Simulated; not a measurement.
# Ba2C3: from a guess to a relaxed structure, part 2 of 3

The task: take a trial cell of Ba2C3 to zero force and stress.

DFT PBE, scalar-relativistic, plane waves, PAW. The steps go on from the part before.

### Step 4. Final relaxation

The end of the coarse run is made exact in the group found at a tolerance of 0.06 Å and reduced to its primitive cell.

Input file input.yaml:

```yaml
crystal:
  lattice:
    - [4.6680614288, 0.0, 0.0]
    - [0.0, 4.6680614288, 0.0]
    - [0.0, 0.0, 4.6680614288]
  atoms:
    - { symbol: Ba, position: [0.5, 0.5, 0.5] }
    - { symbol: Ba, position: [0.0, 0.0, 0.0] }
    - { symbol: C, position: [0.5, 0.0, 0.0] }
    - { symbol: C, position: [0.0, 0.5, 0.0] }
    - { symbol: C, position: [0.0, 0.0, 0.5] }
basis:
  ecutwfc: 420
kpoints:
  mp_grid: { grid: [8, 8, 8] }
hamiltonian:
  xc: pbe
scf:
  occupations: { method: gaussian, width: 0.1 }
output:
  forces: true
  stress: true
  eigenvalues: true
  write_density: true
  write_potential: true
  elf: true
  volumetric_format: npy
relax:
  adjacent_minimum: "off"
  f_tol: 0.01
  max_steps: 80
  cell: { stress_tol: 0.05 }
```

Command:

```
$ dft run input.yaml --threads 1 --pin off --max-ram 2048MiB --backend cpu --events-out ev --progress --plain --runs-dir out
```

Standard output:

```text
Warning: RAYON_NUM_THREADS=1 ignored (pool sized by the plan → 1); use --threads N
Engine: dft, x86_64-unknown-linux-gnu
Pseudopotentials: kind: paw
Pseudopotential: Ba, paw, valence charge 10, recommended cutoff 420 eV (normal), Ba.paw
Pseudopotential: C, paw, valence charge 4, recommended cutoff 420 eV (normal), C.paw
Functional definition: PBE
  parameter kappa = 0.804
  parameter beta = 0.06672455060314922
  exchange = pbe_x(kappa = kappa, mu = beta*pi^2/3)
  correlation = pbe_c(beta = beta)
Crystal: 5 atoms, lattice volume = 101.721 Å³
Basis set: ecut = 420 eV, 1935 PW (Γ), exchange–correlation on 64×64×64 points (8 copies of the dense FFT grid, shifted against one another)
Bands: 21, of which v1, the nominal top of the filled ones, is band 16 counted from 1 (15 counted from 0)
Symmetry: 48 space group operations
Space group: Pm-3m (ITA 221), of the structure as read, at distance tolerance 4.7e-5 Å
k-points: 35 of 512
Non-local potential: Ba, projectors of the file, l = 0: 3, l = 1: 2, l = 2: 2, l = 3: 2
Non-local potential: C, projectors of the file, l = 0: 2, l = 1: 2, l = 2: 1
PAW form: soft (Blöchl's): semilocal exchange-correlation on the pseudo side does not see the compensation charge
PAW one-centre angular grid: Ba, 194 points (default); XC on 64 Gauss nodes
PAW one-centre angular grid: C, 110 points (default); XC on 64 Gauss nodes
Initial density: superposition of atomic densities (neutral atoms: chi_scale 0, normalization atom), corrected by the library's trained network
Initial wavefunctions: pseudopotential atomic-orbital guess
Functional: x = pbe(κ = 0.804, μ = 0.2195149727645171), c = pbe(β = 0.06672455060314922)
SCF iter   1: F=—  HF=-12639.723545 eV  |F-HF|=—  |Δ(HF+E_count)|=         —  Δρ=1.66e-2  dr2=4.69e-1  ethr=1.77e-3  ⟨swp⟩=7.0  Hψ=4344  notcnv=0
preconditioner: auto → Kerker (q_TF=auto, 2.250 Å⁻¹)  [metal: Δε(μ)=0.011 eV  Ē_g=9.214 eV  σ=0.100 eV  W_gap=0.06  n_scr=18 (ndim 8)  ℏωp=19.5 eV  f_vac=0.000  D(μ)=6.19/eV (n_scr^D=80)]
SCF iter   2: F=—  HF=-12639.621494 eV  |F-HF|=—  |Δ(HF+E_count)|=   1.02e-1  Δρ=6.82e-3  dr2=9.74e-2  ethr=1.46e-3  ⟨swp⟩=2.6  Hψ=1369  notcnv=0  defer=9
SCF iter   3: F=—  HF=-12639.600363 eV  |F-HF|=—  |Δ(HF+E_count)|=   2.11e-2  Δρ=2.01e-3  dr2=7.46e-3  ethr=3.04e-4  ⟨swp⟩=2.1  Hψ=1152  notcnv=0  defer=9
SCF iter   4: F=—  HF=-12639.599564 eV  |F-HF|=—  |Δ(HF+E_count)|=   8.00e-4  Δρ=4.19e-4  dr2=4.34e-4  ethr=2.33e-5  ⟨swp⟩=2.1  Hψ=1142  notcnv=0  defer=9
SCF iter   5: F=—  HF=-12639.599515 eV  |F-HF|=—  |Δ(HF+E_count)|=   4.85e-5  Δρ=7.36e-5  dr2=1.17e-5  ethr=1.36e-6  ⟨swp⟩=2.4  Hψ=1182  notcnv=0  defer=9
SCF iter   6: F=—  HF=-12639.599560 eV  |F-HF|=—  |Δ(HF+E_count)|=   4.54e-5  Δρ=1.60e-5  dr2=2.65e-7  ethr=3.65e-8  ⟨swp⟩=2.1  Hψ=1057  notcnv=0  defer=9
SCF iter   7: F=-12639.599561 eV  HF=-12639.599561 eV  |F-HF|=2.43e-9  |Δ(HF+E_count)|=   8.96e-8  Δρ=3.00e-6  dr2=9.90e-9  ethr=3.13e-10  ⟨swp⟩=11.5  Hψ=6222  notcnv=0
SCF 1 converged in 7 iterations: F = -12639.599561 eV  dr2 = 9.90e-9
relax step   1: F+E_penalty+E_count = -12639.59956059 eV  Δ(F+E_penalty+E_count) = +0.000e0 eV  max|allowed force component| = 2.639e-29 eV/Å  Δτ_max = 0.0000 Å  P = +3.509 GPa  Ω = 101.721 Å³  (7 SCF iters, dr2 threshold 1.00e-7 eV, accepted)
Crystal: 5 atoms, lattice volume = 109.709 Å³
Basis set: ecut = 420 eV, 2103 PW (Γ), exchange–correlation on 64×64×64 points (8 copies of the dense FFT grid, shifted against one another)
Initial density: handed on by an earlier stage of this run
Initial wavefunctions: those handed on with the density
iter 1 solved again at ethr=1.54e-4 eV; its pass at ethr=3.10e-3 eV (dr2=4.93e-2 eV) is discarded
SCF iter   1: F=—  HF=-12639.685215 eV  |F-HF|=—  |Δ(HF+E_count)|=         —  Δρ=5.65e-3  dr2=5.05e-2  ethr=1.54e-4  ⟨swp⟩=1.0  Hψ=4551  notcnv=0
preconditioner: auto → Kerker (q_TF=auto, 2.222 Å⁻¹)  [metal: Δε(μ)=0.004 eV  Ē_g=8.937 eV  σ=0.100 eV  W_gap=0.02  n_scr=18 (ndim 8)  ℏωp=18.8 eV  f_vac=0.000  D(μ)=6.71/eV (n_scr^D=80)]
SCF iter   2: F=—  HF=-12639.673975 eV  |F-HF|=—  |Δ(HF+E_count)|=   1.12e-2  Δρ=2.54e-3  dr2=1.03e-2  ethr=1.54e-4  ⟨swp⟩=2.0  Hψ=1020  notcnv=0
SCF iter   3: F=—  HF=-12639.671376 eV  |F-HF|=—  |Δ(HF+E_count)|=   2.60e-3  Δρ=5.43e-4  dr2=3.22e-4  ethr=3.22e-5  ⟨swp⟩=2.1  Hψ=1156  notcnv=0
SCF iter   4: F=—  HF=-12639.671444 eV  |F-HF|=—  |Δ(HF+E_count)|=   6.81e-5  Δρ=1.00e-4  dr2=1.84e-5  ethr=1.01e-6  ⟨swp⟩=2.0  Hψ=1262  notcnv=0
SCF iter   5: F=—  HF=-12639.671455 eV  |F-HF|=—  |Δ(HF+E_count)|=   1.07e-5  Δρ=2.94e-5  dr2=2.12e-6  ethr=5.76e-8  ⟨swp⟩=2.6  Hψ=1198  notcnv=0
SCF iter   6: F=-12639.671455 eV  HF=-12639.671455 eV  |F-HF|=1.12e-7  |Δ(HF+E_count)|=   4.47e-7  Δρ=7.51e-6  dr2=1.98e-7  ethr=1.56e-9  ⟨swp⟩=12.9  Hψ=6983  notcnv=0
SCF 2 converged in 6 iterations: F = -12639.671455 eV  dr2 = 1.98e-7
relax step   2: F+E_penalty+E_count = -12639.67145510 eV  Δ(F+E_penalty+E_count) = -7.189e-2 eV  max|allowed force component| = 2.330e-30 eV/Å  Δτ_max = 0.0000 Å  P = -0.145 GPa  Ω = 109.709 Å³  energy of the carried Pulay correction = -6.302e-3 eV  (6 SCF iters, dr2 threshold 5.00e-7 eV, accepted)
Crystal: 5 atoms, lattice volume = 109.369 Å³
iter 1 solved again at ethr=2.06e-7 eV; its pass at ethr=3.10e-3 eV (dr2=6.59e-5 eV) is discarded
SCF iter   1: F=—  HF=-12639.671867 eV  |F-HF|=—  |Δ(HF+E_count)|=         —  Δρ=2.09e-4  dr2=6.79e-5  ethr=2.06e-7  ⟨swp⟩=2.1  Hψ=4306  notcnv=0
preconditioner: auto → Kerker (q_TF=auto, 2.223 Å⁻¹)  [metal: Δε(μ)=0.024 eV  Ē_g=8.905 eV  σ=0.100 eV  W_gap=0.13  n_scr=18 (ndim 8)  ℏωp=18.8 eV  f_vac=0.000  D(μ)=6.75/eV (n_scr^D=80)]
SCF iter   2: F=—  HF=-12639.671891 eV  |F-HF|=—  |Δ(HF+E_count)|=   2.38e-5  Δρ=9.45e-5  dr2=1.40e-5  ethr=2.06e-7  ⟨swp⟩=2.0  Hψ=900  notcnv=0
SCF iter   3: F=—  HF=-12639.671887 eV  |F-HF|=—  |Δ(HF+E_count)|=   3.56e-6  Δρ=1.98e-5  dr2=4.59e-7  ethr=4.38e-8  ⟨swp⟩=2.3  Hψ=1096  notcnv=0
iter 4 did not close the SCF: its close was put off for the readings that it lacked (scf_convergence_deferred on its scf_iter line)
SCF iter   4: F=-12639.671887 eV  HF=-12639.671887 eV  |F-HF|=1.13e-8  |Δ(HF+E_count)|=   1.27e-8  Δρ=3.33e-6  dr2=1.15e-8  ethr=1.44e-9  ⟨swp⟩=2.1  Hψ=1294  notcnv=0
iter 5 did not close the SCF: its close was put off for the readings that it lacked (scf_convergence_deferred on its scf_iter line)
SCF iter   5: F=-12639.671887 eV  HF=-12639.671887 eV  |F-HF|=9.00e-10  |Δ(HF+E_count)|=   1.26e-8  Δρ=9.24e-7  dr2=1.66e-9  ethr=3.60e-11  ⟨swp⟩=2.3  Hψ=1301  notcnv=0
SCF iter   6: F=-12639.671887 eV  HF=-12639.671887 eV  |F-HF|=1.64e-11  |Δ(HF+E_count)|=   1.23e-9  Δρ=2.80e-7  dr2=2.40e-10  ethr=5.18e-12  ⟨swp⟩=6.1  Hψ=4543  notcnv=0
SCF 3 converged in 6 iterations: F = -12639.671887 eV  dr2 = 2.40e-10
relax step   3: F+E_penalty+E_count = -12639.67188704 eV  Δ(F+E_penalty+E_count) = -4.319e-4 eV  max|allowed force component| = 2.120e-30 eV/Å  Δτ_max = 0.0000 Å  P = -0.019 GPa  Ω = 109.369 Å³  energy of the carried Pulay correction = -6.043e-3 eV  (6 SCF iters, dr2 threshold 5.23e-8 eV, accepted)
[... 11 lines left out ...]
relax step   4: F+E_penalty+E_count = -12639.68031842 eV  Δ(F+E_penalty+E_count) = -8.431e-3 eV  max|allowed force component| = 3.106e-30 eV/Å  Δτ_max = 0.0000 Å  P = +0.089 GPa  Ω = 109.369 Å³  stress off target by 8.85e-2 GPa  SCF on the basis re-selected at this cell (its energy is not comparable with the rows above)  (6 SCF iters)
[... 13 lines left out ...]
relax step   5: F+E_penalty+E_count = -12639.68019876 eV  Δ(F+E_penalty+E_count) = +1.197e-4 eV  max|allowed force component| = 1.745e-30 eV/Å  Δτ_max = 0.0000 Å  P = +0.003 GPa  Ω = 109.607 Å³  energy of the carried Pulay correction = -1.876e-4 eV  (6 SCF iters, dr2 threshold 1.96e-8 eV, accepted)
iter 1 solved again at ethr=1.84e-8 eV; its pass at ethr=3.10e-3 eV (dr2=5.90e-6 eV) is discarded
SCF iter   1: F=—  HF=-12639.680314 eV  |F-HF|=—  |Δ(HF+E_count)|=         —  Δρ=4.75e-6  dr2=5.41e-9  ethr=1.84e-8  ⟨swp⟩=3.7  Hψ=6551  notcnv=0
preconditioner: auto → Kerker (q_TF=auto, 2.222 Å⁻¹)  [metal: Δε(μ)=0.024 eV  Ē_g=8.901 eV  σ=0.100 eV  W_gap=0.13  n_scr=18 (ndim 8)  ℏωp=18.8 eV  f_vac=0.000  D(μ)=6.77/eV (n_scr^D=80)]
SCF iter   2: F=—  HF=-12639.680348 eV  |F-HF|=—  |Δ(HF+E_count)|=   3.49e-5  Δρ=2.21e-6  dr2=7.22e-10  ethr=1.69e-11  ⟨swp⟩=3.0  Hψ=1738  notcnv=0
SCF iter   3: F=—  HF=-12639.680348 eV  |F-HF|=—  |Δ(HF+E_count)|=   4.64e-9  Δρ=7.48e-7  dr2=9.08e-11  ethr=2.26e-12  ⟨swp⟩=2.0  Hψ=1066  notcnv=0
iter 4 did not close the SCF: its close was put off for the readings that it lacked (scf_convergence_deferred on its scf_iter line)
SCF iter   4: F=-12639.680348 eV  HF=-12639.680348 eV  |F-HF|=0.00e0  |Δ(HF+E_count)|=  5.69e-10  Δρ=5.47e-8  dr2=2.77e-12  ethr=1.00e-12  ⟨swp⟩=2.4  Hψ=1140  notcnv=0
iter 5 did not close the SCF: its close was put off for the readings that it lacked (scf_convergence_deferred on its scf_iter line)
SCF iter   5: F=-12639.680348 eV  HF=-12639.680348 eV  |F-HF|=5.46e-12  |Δ(HF+E_count)|=  5.46e-12  Δρ=1.43e-8  dr2=4.69e-13  ethr=1.00e-12  ⟨swp⟩=1.0  Hψ=735  notcnv=0
iter 6 did not close the SCF: its close was put off for the readings that it lacked (scf_convergence_deferred on its scf_iter line)
SCF iter   6: F=-12639.680348 eV  HF=-12639.680348 eV  |F-HF|=0.00e0  |Δ(HF+E_count)|=    0.00e0  Δρ=4.49e-9  dr2=1.29e-14  ethr=1.00e-12  ⟨swp⟩=1.0  Hψ=735  notcnv=0
iter 7 did not close the SCF: its close was put off for the readings that it lacked (scf_convergence_deferred on its scf_iter line)
SCF iter   7: F=-12639.680348 eV  HF=-12639.680348 eV  |F-HF|=3.64e-12  |Δ(HF+E_count)|=  1.82e-12  Δρ=2.11e-9  dr2=1.53e-15  ethr=1.00e-12  ⟨swp⟩=1.0  Hψ=735  notcnv=0
SCF iter   8: F=-12639.680348 eV  HF=-12639.680348 eV  |F-HF|=1.82e-12  |Δ(HF+E_count)|=  1.82e-12  Δρ=6.21e-10  dr2=1.29e-16  ethr=1.00e-12  ⟨swp⟩=2.5  Hψ=2256  notcnv=0
SCF 6 converged in 8 iterations: F = -12639.680348 eV  dr2 = 1.29e-16
relax step   6: F+E_penalty+E_count = -12639.68034841 eV  Δ(F+E_penalty+E_count) = -1.496e-4 eV  max|allowed force component| = 2.985e-30 eV/Å  Δτ_max = 0.0000 Å  P = +0.004 GPa  Ω = 109.607 Å³  stress off target by 4.03e-3 GPa  SCF on the basis re-selected at this cell (its energy is not comparable with the rows above)  (8 SCF iters)
basis re-selected at this cell: Δ(F+E_penalty+E_count) = -1.496e-4 eV, ΔP = +0.001 GPa vs the last step (what re-selecting the basis moved, of the pressure what is left beyond the Pulay correction that the steps carried, after the strain that the cell walked since its last selection, with what the two solves' SCF thresholds leave and, on support functions, any second-order correction that the steps lacked; it is no measure of the basis error at this ecutwfc). This SCF's stress stands 4.03e-3 GPa from its target on what of the cell is left free (relax.cell.stress_tol is 5.00e-2 GPa) and its largest allowed force component is 2.98e-30 eV/Å (relax.f_tol is 1.00e-2 eV/Å): within both
SCF converged after 8 iterations
Free energy (F): -12639.680348 eV
Harris-Foulkes:  -12639.680348 eV  (|F-HF|=1.82e-12)
Internal energy: -12639.646476 eV  (E = F + TS)
E sigma→0 (E₀):  -12639.663412 eV
Entropy (-TS):   -0.033873 eV (-6.775 meV/atom)
Fermi energy:    7.225436 eV
--- Per-component energies (eV) ---
  E_band       = -73.431968
  E_kinetic    = 577.985286
  E_local      = -815.863825  (includes V_loc(G=0)·N_el)
  E_nonlocal   = 200.995583
  E_hartree    = 245.453943
  E_xc         = -473.621665
  E_vxc        = -441.227088  (∫ρ·V_xc dr)
  E_paw        = -10745.603768  (= ΣΔE_a)
  E_vpaw       = -86.229815  (= ΣTr[D̂ρ^β])
  E_aug_tail   = 0.000004  (compensation charges beyond the density's cutoff)
  E_ewald      = -1628.992034
  E_smearing   = -0.033873  (= −TS)
  E_closure    = 0.000000  (closes the sum)
  Σ components = -12639.680348   (vs F -12639.680348, Δ=0.00e0)
--- Forces (eV/Å), atoms counted from 1 ---
  atom   1  Ba     0.00000000    -0.00000000     0.00000000
  atom   2  Ba     0.00000000    -0.00000000    -0.00000000
  atom   3  C     -0.00000000    -0.00000000     0.00000000
  atom   4  C     -0.00000000    -0.00000000    -0.00000000
  atom   5  C      0.00000000    -0.00000000     0.00000000
  max |Σ_I F_I| component: 3.48e-30 eV/Å
--- Stress (GPa, compression-positive) ---
        0.004027       0.000000       0.000000
        0.000000       0.004027      -0.000000
        0.000000      -0.000000       0.004027
  P = ⅓ Tr σ = 0.0040 GPa (0.040 kbar)
--- Band table (eV; the first three rows and the last of 35) ---
  k-point 0: bands = ["-19.7064", "-18.4626", "-5.0110", "-5.0110", "-5.0110", "-4.3523", "-4.3523", "-4.3523", "-1.4845", "-1.4567", "-1.4567", "7.3197", "7.3197", "7.3197", "7.3238", "7.3238", "7.3238", "9.8289", "9.8289", "9.8289", "10.6413"]
  k-point 1: bands = ["-19.7047", "-18.4611", "-5.0768", "-4.9903", "-4.9903", "-4.5572", "-4.3683", "-4.3683", "-1.4488", "-1.4144", "-1.0378", "7.1573", "7.1685", "7.1685", "7.1744", "7.2499", "7.2499", "9.2816", "9.8222", "9.8222", "10.8199"]
  k-point 2: bands = ["-19.7006", "-18.4575", "-5.2714", "-4.9347", "-4.9347", "-4.8742", "-4.4126", "-4.4126", "-1.4296", "-1.2740", "-0.0545", "6.8309", "6.8535", "6.8721", "6.8721", "7.0789", "7.0789", "8.0132", "9.8102", "9.8102", "11.1182"]
  k-point 34: bands = ["-19.6824", "-18.4170", "-5.5328", "-5.5328", "-5.5328", "-4.9758", "-4.9758", "-4.9758", "1.6493", "1.6493", "1.6493", "5.3106", "5.3106", "5.3106", "5.6197", "5.6197", "6.8985", "8.5415", "8.5415", "8.5415", "11.8447"]
--- Relaxed structure (4 steps of the walk, 4 accepted, 2 SCFs on fresh bases) ---
  F+E_penalty+E_count = -12639.68034841 eV   max|allowed force component| = 2.985e-30 eV/Å   (the final SCF, on the basis selected at the relaxed cell)
  cell:  # Å, volume = 109.6071 Å³
    - [4.7857087019743005, 4.814824860968089e-34, -1.1555579666323413e-33]
    - [4.814824860968089e-34, 4.7857087019743005, 0.0]
    - [-1.1555579666323413e-33, 0.0, 4.7857087019743005]
  atoms:
    - { symbol: Ba, position: [0.5, 0.5, 0.5] }
    - { symbol: Ba, position: [1.3752532136564841e-36, 9.454865843546452e-37, 1.2892998878267668e-37] }
    - { symbol: C, position: [0.5, -7.735799326662986e-37, -7.306032697292815e-37] }
    - { symbol: C, position: [1.2678115563471329e-36, 0.5, 5.58696618030644e-37] }
    - { symbol: C, position: [1.2678115563339401e-36, 1.8050198428543913e-36, 0.5] }
```

It took 18 s on 1 thread of Intel Xeon 6975P-C (Granite Rapids), shared host; peak memory 0.42 GiB.

Step by step:

```csv
step,E - E(step 1) (eV/cell),largest force component (eV/Å),pressure (GPa),volume (Å³)
1,0.0000,0.0000,3.51,101.72
2,-0.0719,0.0000,-0.14,109.71
3,-0.0723,0.0000,-0.02,109.37
4,-0.0808,0.0000,0.09,109.37
5,-0.0806,0.0000,0.00,109.61
6,-0.0808,0.0000,0.00,109.61
```

Step 1 is the start. Steps 4, 6 each repeat the geometry before them on a plane-wave basis chosen anew, so the energy can jump there without any move.

|  | before | after | change |
| --- | --- | --- | --- |
| a (Å) | 4.668 | 4.786 | +2.5 % |
| b (Å) | 4.668 | 4.786 | +2.5 % |
| c (Å) | 4.668 | 4.786 | +2.5 % |
| volume (Å³/atom) | 20.34 | 21.92 | +7.8 % |
| shortest distance (Å) | 2.334 | 2.393 | +2.5 % |
| space group (0.01 Å) | Pm-3m | Pm-3m | same |

Forces and stress were held to the start's 48 operations: a distortion of lower symmetry was not tested.

Density in a lattice plane of the grid's cell (edges 4.79 and 4.79 Å, at 0.000 of the third edge), which holds Ba and C.

Ten even steps from ' ' (0.03 e/Å³) to '@' (1.60 e/Å³):
```
--==**%%##==--::--++%%@@@@@@%%++--::--==##%%**==
**##%%##++--::..::--++##%%##++--::..::--++##%%##
%%%%##++--::......::--======--::......::--++##%%
++++==--::..      ......::......      ..::--==++
----::....                              ....::--
--::::....                              ....::::
====--::..                              ..::--==
####++--::..                          ..::--++##
@@@@%%++--..                          ..--++%%@@
@@@@@@**--..                          ..--**@@@@
@@@@%%++--..                          ..--++%%@@
####++--::..                          ..::--++##
====--::..                              ..::--==
--::::....                              ....::::
----::....                              ....::--
++++==--::..      ......::......      ..::--==++
%%%%##++--::......::--======--::......::--++##%%
**##%%##++--::..::--++##%%##++--::..::--++##%%##
--==**%%##==--::--++%%@@@@@@%%++--::--==##%%**==
..::++%%##++--::--**%%@@@@@@%%**--::--++##%%++::
```
Columns run along the first of these edges and rows up along the second, over one cell in 24 and 20 even steps from the bottom left corner. Atoms in the plane (fractional): Ba at (0.00, 0.00), C at (0.50, 1.00), C at (0.00, 0.50).

ELF in the same plane.

Ten even steps from ' ' (0.01) to '@' (0.86):
```
    ==%%@@%%====##%%##==--==##%%##====%%@@%%==  
==++%%@@@@##----**%%@@%%%%%%@@%%**----##@@@@%%++
%%@@@@@@##==::::++%%@@@@@@@@@@%%++::::==##@@@@@@
%%%%##**==::....--**%%@@@@@@%%**--....::==**##%%
++++==--::..  ..::==**##%%##**==::..  ..::--==++
++++==--::::......::--==++==--::......::::--==++
########**==--........::::::........--==**######
####%%@@%%##++--....          ....--++##%%@@%%##
::==%%@@@@@@##++::..          ..::++##@@@@@@%%==
  ::##@@@@@@%%++--..          ..--++%%@@@@@@##::
::==%%@@@@@@##++::..          ..::++##@@@@@@%%==
####%%@@%%##++--....          ....--++##%%@@%%##
########**==--........::::::........--==**######
++++==--::::......::--==++==--::......::::--==++
++++==--::..  ..::==**##%%##**==::..  ..::--==++
%%%%##**==::....--**%%@@@@@@%%**--....::==**##%%
%%@@@@@@##==::::++%%@@@@@@@@@@%%++::::==##@@@@@@
==++%%@@@@##----**%%@@%%%%%%@@%%**----##@@@@%%++
    ==%%@@%%====##%%##==--==##%%##====%%@@%%==  
    ::##@@%%++==##%%**..  ..**%%##==++%%@@##::  
```
Columns run along the first of these edges and rows up along the second, over one cell in 24 and 20 even steps from the bottom left corner. Atoms in the plane (fractional): Ba at (0.00, 0.00), C at (0.50, 1.00), C at (0.00, 0.50).

Both are smooth fields of the valence electrons: close to the nuclei they are not physical.

Outside the cores ELF peaks at 0.86 beside C, off the lines to its neighbours, 0.8 Å from C.

(Continued in part 3 of 3.)
